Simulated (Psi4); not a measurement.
# BSiH3OF2 (SMILES FB(F)O[SiH3]) in Psi4

Wanted: the energy of BSiH3OF2.

Program for the calculation: Psi4 1.11.

7 further runs of the same task are left out: 1 that didn't finish, 6 set aside as unsound or not needed.

**1. Starting point**

BSiH3OF2 has 8 atoms, charge 0, and is taken as a singlet. SMILES: `FB(F)O[SiH3]`. The coordinates come from a PBE0-D4/def2-TZVP relaxation.

Bond lengths: F1–B2 1.319 Å, B2–F3 1.328 Å, B2–O4 1.339 Å, O4–Si5 1.661 Å, Si5–H6 1.483 Å, Si5–H7 1.479 Å, Si5–H8 1.483 Å. Angles: F1–B2–F3 117.6°, F1–B2–O4 120.5°, F3–B2–O4 121.9°, B2–O4–Si5 133.7°, O4–Si5–H6 109.6°, O4–Si5–H7 106.3°, O4–Si5–H8 109.6°, H6–Si5–H7 110.5°, H6–Si5–H8 110.2°, H7–Si5–H8 110.5°.

**2. The input as written**

Contents of bf2h3osi.py:

```python
import psi4

psi4.set_memory('1600 MB')
psi4.set_num_threads(1)
psi4.set_output_file('psi4.out', False)

mol = psi4.geometry("""
0 1
F      1.644600    -1.936200     1.091800
B      0.585700    -1.261700     0.687700
F     -0.607700    -1.793900     0.922400
O      0.726600    -0.084400     0.064800
Si    -0.345100     1.014900    -0.568200
H     -1.234600     1.517600     0.506100
H      0.469500     2.116500    -1.124900
H     -1.146900     0.370000    -1.635500
symmetry c1
""")

psi4.set_options({
    'basis': 'cc-pVTZ',
    'reference': 'rks',
    'scf_type': 'df',
    'soscf': True,
})

energy_value = psi4.energy('tpssh')
print('E =', round(energy_value, 9))
```

Run with:

```
python bf2h3osi.py
```

psi4.out:

```text
Psi4 1.11 release

   => Loading Basis Set <=

    Name: CC-PVTZ
    Role: ORBITAL
    Keyword: BASIS

         ---------------------------------------------------------
                                   SCF
                              RKS Reference
                        1 Threads,   1525 MiB Core
         ---------------------------------------------------------

  ==> Geometry <==

    Molecular point group: c1
    Full point group: C1

    Geometry (in Angstrom), charge = 0, multiplicity = 1:

       Center              X                  Y                   Z               Mass
    ------------   -----------------  -----------------  -----------------  -----------------
         F            1.371815510169    -1.377071441122     0.792786491517    18.998403162730
         B            0.312915510169    -0.702571441122     0.388686491517    11.009305360000
         F           -0.880484489831    -1.234771441122     0.623386491517    18.998403162730
         O            0.453815510169     0.474728558878    -0.234213508483    15.994914619570
         SI          -0.617884489831     1.574028558878    -0.867213508483    27.976926534650
         H           -1.507384489831     2.076728558878     0.207086491517     1.007825032230
         H            0.196715510169     2.675628558878    -1.423913508483     1.007825032230
         H           -1.419684489831     0.929128558878    -1.934513508483     1.007825032230

  Running in c1 symmetry.

  Rotational constants: A =      0.30994  B =      0.07559  C =      0.06210 [cm^-1]
  Rotational constants: A =   9291.86173  B =   2266.01546  C =   1861.72472 [MHz]
  Nuclear repulsion =  220.428958488731269

  Charge       = 0
  Multiplicity = 1
  Electrons    = 48
  Nalpha       = 24
  Nbeta        = 24

  ==> Algorithm <==

  SCF Algorithm Type is DF.
  DIIS enabled.
  MOM disabled.
  Fractional occupation disabled.
  Guess Type is SAD.
  Energy threshold   = 1.00e-06
  Density threshold  = 1.00e-06
  Integral threshold = 1.00e-12

  ==> Primary Basis <==

  Basis Set: CC-PVTZ
    Blend: CC-PVTZ
    Number of shells: 70
    Number of basis functions: 196
    Number of Cartesian functions: 224
    Spherical Harmonics?: true
    Max angular momentum: 3

  ==> DFT Potential <==

   => LibXC <=

    Version 7.1.2

   => Composite Functional: TPSSH <=

    TPSSh Hyb-GGA Exchange-Correlation Functional

    Deriv               =              1
    GGA                 =           TRUE
    Meta                =           TRUE

    Exchange Hybrid     =           TRUE
    MP2 Hybrid          =          FALSE

   => Exchange Functionals <=

    0.9000   Tao, Perdew, Staroverov & Scuseria

   => Exact (HF) Exchange <=

    0.1000               HF

   => Correlation Functionals <=

    1.0000   Tao, Perdew, Staroverov & Scuseria

   => LibXC Density Thresholds  <==

    XC_HYB_MGGA_XC_TPSSH:  1.00E-15

   => Molecular Quadrature <=

    Radial Scheme          =       TREUTLER
    Pruning Scheme         =           NONE
    Nuclear Scheme         =       TREUTLER

    Blocking Scheme        =         OCTREE
    BS radius alpha        =              1
    Pruning alpha          =              1
    Radial Points          =             75
    Spherical Points       =            302
    Total Points           =         173200
    Total Blocks           =           1362
    Max Points             =            256
    Max Functions          =            192
    Weights Tolerance      =       1.00E-15

   => Loading Basis Set <=

    Name: (CC-PVTZ AUX)
    Role: JKFIT
    Keyword: DF_BASIS_SCF

  ==> Integral Setup <==

  DFHelper Memory: AOs need 0.153 GiB; user supplied 0.153 GiB.
  SCF_SUBTYPE=INCORE selected. In-core MEM_DF algorithm will be used.
  Using in-core AOs.

  ==> MemDFJK: Density-Fitted J/K Matrices <==

    J tasked:                   Yes
    K tasked:                   Yes
    wK tasked:                   No
    Memory [MiB]:               156
    Algorithm:                 Core
    Schwarz Cutoff:           1E-12
    Mask sparsity (%):       5.5758
    Fitting Condition:        1E-10

   => Auxiliary Basis Set <=

  Basis Set: (CC-PVTZ AUX)
    Blend: CC-PVTZ-JKFIT
    Number of shells: 167
    Number of basis functions: 527
    Number of Cartesian functions: 634
    Spherical Harmonics?: true
    Max angular momentum: 4

  Cached 50.0% of DFT collocation blocks in 0.853 [GiB].

  Minimum eigenvalue in the overlap matrix is 1.2614234964E-03.
  Reciprocal condition number of the overlap matrix is 2.2105598159E-04.
    Using symmetric orthogonalization.

  ==> Pre-Iterations <==

  SCF Guess: Superposition of Atomic Densities via on-the-fly atomic UHF (no occupation information).

   -------------------------
    Irrep   Nso     Nmo
   -------------------------
     A        196     196
   -------------------------
    Total     196     196
   -------------------------

  ==> Iterations <==

                           Total Energy        Delta E     RMS |[F,P]|

   @DF-RKS iter SAD:  -590.70457030258240   -5.90705e+02   0.00000e+00
   @DF-RKS iter   1:  -591.17924524203261   -4.74675e-01   4.39064e-03 ADIIS/DIIS
   @DF-RKS iter   2:  -590.75643039804311    4.22815e-01   6.88868e-03 ADIIS/DIIS
```

Standard output:

```text
Traceback (most recent call last):
  File "bf2h3osi.py", line 27, in <module>
    energy_value = psi4.energy('tpssh')
RuntimeError:
Fatal Error: Vx: RKS does not support rotated V builds for MGGA's
```

Run time: 11 s. Hardware: 1 thread of Intel Xeon 6975P-C (Granite Rapids), shared host; peak memory 1.3 GiB.

**3. What went wrong**

The program stopped with an error.

The telling line is `Fatal Error: Vx: RKS does not support rotated V builds for MGGA's`. To mend it: soscf at its default in place of yes. The program turns down these settings as typed.
